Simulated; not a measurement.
# LiInC3: what a guessed cell relaxes into

The task: take a trial cell of LiInC3 to zero force and stress.

Method: DFT PBE, scalar-relativistic, plane waves, PAW.

**1. Starting point**

The structure is orthorhombic, space group Cmmm (No. 65). Conventional cell: a = 5.675 Å, b = 5.749 Å, c = 4.032 Å, α = 90.00°, β = 90.00°, γ = 90.00°. Li (site symmetry mmm) is surrounded by 12 C at 2.84 to 2.87 Å. In (site symmetry mmm) has 6 C at 2.02 Å as nearest neighbours. C (site symmetry mmm) is surrounded by 2 In at 2.02 Å and 4 Li at 2.84 to 2.87 Å. C (site symmetry 2/m) has 2 In at 2.02 Å and 4 Li at 2.85 Å as nearest neighbours.

As a file:

```
CELL_PARAMETERS angstrom
2.83774 -2.87436 0.00000
2.83774 2.87436 0.00000
0.00000 0.00000 4.03234
ATOMIC_POSITIONS crystal
Li 0.00000 0.00000 0.50000
In 0.50000 0.50000 0.00000
C 0.50000 0.50000 0.50000
C 0.50000 0.00000 0.00000
C 0.00000 0.50000 0.00000
```

The cell is invented: species swapped into a database cell of KHgF3 (Cmmm, No. 65), with Li on the K sites, In on the Hg sites and C on the F sites. Its size is a rough estimate.

**2. A first look at the guess**

File input.yaml:

```yaml
crystal:
  lattice:
    - [2.83774387, -2.87436011, 0.0]
    - [2.83774387, 2.87436011, 0.0]
    - [0.0, 0.0, 4.03234282]
  atoms:
    - { symbol: Li, position: [0.0, 0.0, 0.5] }
    - { symbol: In, position: [0.5, 0.5, 0.0] }
    - { symbol: C, position: [0.5, 0.5, 0.5] }
    - { symbol: C, position: [0.5, 0.0, 0.0] }
    - { symbol: C, position: [0.0, 0.5, 0.0] }
basis:
  ecutwfc: 420
kpoints:
  mp_grid: { grid: [4, 4, 4] }
hamiltonian:
  xc: pbe
scf:
  occupations: { method: gaussian, width: 0.1 }
  lower_state_search: "off"
output:
  forces: true
  stress: true
  eigenvalues: true
```

Command:

```
dft run input.yaml --threads 1 --pin off --max-ram 2048MiB --backend cpu --events-out ev --progress --plain --runs-dir out
```

The program printed (excerpt; [...] marks lines left out):

```text
[...]
SCF converged after 6 iterations
Free energy (F): -6539.518583 eV
[...]
E sigma→0 (E₀):  -6539.507914 eV
Entropy (-TS):   -0.021338 eV (-4.268 meV/atom)
Fermi energy:    6.664036 eV
[...]
--- Forces (eV/Å), atoms counted from 1 ---
  atom   1  Li     0.00000000     0.00000000     0.00000000
  atom   2  In     0.00000000     0.00000000     0.00000000
  atom   3  C      0.00000000     0.00000000     0.00000000
  atom   4  C      0.00000000     0.00000000     0.00000000
  atom   5  C      0.00000000    -0.00000000     0.00000000
[...]
--- Stress (GPa, compression-positive) ---
       27.845285       0.000000       0.000000
        0.000000      30.020196       0.000000
        0.000000       0.000000      29.229784
  P = ⅓ Tr σ = 29.0318 GPa (290.318 kbar)
--- Band table (eV; the first three rows and the last of 21) ---
  k-point 0: bands = ["-39.2934", "-8.7669", "-8.7534", "-7.4023", "-7.4012", "-7.4004", "-6.8708", "0.5139", "0.5282", "2.0838", "2.1090", "2.1293", "7.1213", "7.1869", "7.2217", "7.4121", "7.4398", "7.4980", "10.4290"]
[...]
```

It took 1.8 s on 1 thread of Arm Neoverse V2, shared host; peak memory 0.32 GiB.

Read-out: pressure 29.0 GPa, largest force 0.00 eV/Å, gap on this mesh none (metal). A cheap, loose relaxation comes first.

(Part 1 of 4 ends here.)
